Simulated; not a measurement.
**ZrS2: band gap under strain**

Aim: follow the gap of ZrS2 in the CdI2-type structure through these states: +4.0 % strain along x alone; +5.0 % biaxial strain in x and y, free along z; -3.0 % equal strain in all directions. The table at the end shows which levels were run.

Program: an electronic-structure code. PAW datasets, plane waves. Calculated at 0 K for a non-magnetic cell.

## Step 1: The cell

The unstrained cell was relaxed with r2SCAN+rVV10; in each strained cell the atoms were relaxed again with r2SCAN+rVV10. Names of k-points are those of the unstrained zone, where strain can split equivalent points. First state: +4.0 % strain along x alone.

Space group C2/m (No. 12), monoclinic; a = 6.364 Å, b = 3.821 Å, c = 5.857 Å, β = 90.0° in the conventional setting, 23.74 Å³ an atom. Near Zr stand 6 S at 2.56–2.59 Å; near S stand 3 Zr at 2.56–2.59 Å.

As a file:

```cif
data_structure
_symmetry_space_group_name_H-M 'C2/m'
_symmetry_Int_Tables_number 12
_cell_length_a 6.3642
_cell_length_b 3.8214
_cell_length_c 5.8569
_cell_angle_alpha 90.000
_cell_angle_beta 90.000
_cell_angle_gamma 90.000
_cell_volume 142.44
loop_
_atom_site_label
_atom_site_type_symbol
_atom_site_symmetry_multiplicity
_atom_site_Wyckoff_symbol
_atom_site_fract_x
_atom_site_fract_y
_atom_site_fract_z
_atom_site_occupancy
Zr1 Zr 2 a 0.00000 0.00000 0.00000 1
S1 S 4 i 0.66417 0.00000 0.75934 1
```

From earlier runs on the unstrained cell: PBE 0.88 eV, r2SCAN 1.18 eV, HSE06 1.67 eV; a = 3.674 Å, c = 5.857 Å.

## Step 2: +4.0 % strain along x alone: PBE

input.yaml

```yaml
crystal:
  lattice:
    - [3.8213750486, 0.0, 0.0]
    - [-1.9106875243, 3.1821229514, 0.0]
    - [0.0, 0.0, 5.8568562715]
  atoms:
    - { symbol: Zr, position: [0.0, 0.0, 0.0] }
    - { symbol: S, position: [0.335833361, 0.6716667221, 0.2406573999] }
    - { symbol: S, position: [0.664166639, 0.3283332779, 0.7593426001] }
kpoints:
  mp_grid: { grid: [12, 12, 4] }
  band_path:
    path:
      - [0.0, 0.0, 0.0]
      - [0.5, 0.0, 0.0]
      - [0.3333333333, 0.3333333333, 0.0]
      - [0.0, 0.0, 0.5]
      - [0.5, 0.0, 0.5]
      - [0.3333333333, 0.3333333333, 0.5]
      - [0.0, 0.0833333333, 0.0]
    npoints: 1
hamiltonian:
  xc: pbe
scf:
  occupations: { method: fermi_dirac, width: 0.02 }
  n_extra_bands: 4
output:
  forces: true
  stress: true
  eigenvalues: true
```

Further steps of the session: +4.0 % strain along x alone: r2SCAN; +4.0 % strain along x alone: HSE06; +5.0 % biaxial strain in x and y, free along z: PBE; +5.0 % biaxial strain in x and y, free along z: r2SCAN; +5.0 % biaxial strain in x and y, free along z: HSE06; -3.0 % equal strain in all directions: PBE; -3.0 % equal strain in all directions: r2SCAN; -3.0 % equal strain in all directions: HSE06.

Q: Predict the outcome of this session.

**Answer**, as computed:

Least gap in eV (negative: overlap), with the change from the unstrained cell in brackets:

```
                                         state  volume change (%)           PBE        r2SCAN         HSE06
                   +4.0 % strain along x alone               +4.0  0.97 (+0.09)  1.27 (+0.09)  1.77 (+0.10)
+5.0 % biaxial strain in x and y, free along z               +7.3  1.08 (+0.20)  1.38 (+0.20)  1.90 (+0.23)
         -3.0 % equal strain in all directions               -8.7  0.48 (-0.40)  0.77 (-0.41)  1.21 (-0.46)
```

With HSE06, of the states in the table -3.0 % equal strain in all directions shifts the gap most, by -0.461 eV. PBE and HSE06 differ by 0.79 eV on the unstrained gap, and by at most 0.06 eV on its change: PBE follows the response to strain far better than the gap itself.

Wall times with 3 atoms in the input: PBE single point (4 runs), 2.1 to 5.2 s each; r2SCAN single point (4 runs), 5.6 to 11 s each; HSE06 single point (4 runs), 1.7 to 2.2 min each. They ran on 2 threads (processor not recorded). This isn't a like-for-like benchmark. The program was a development build.
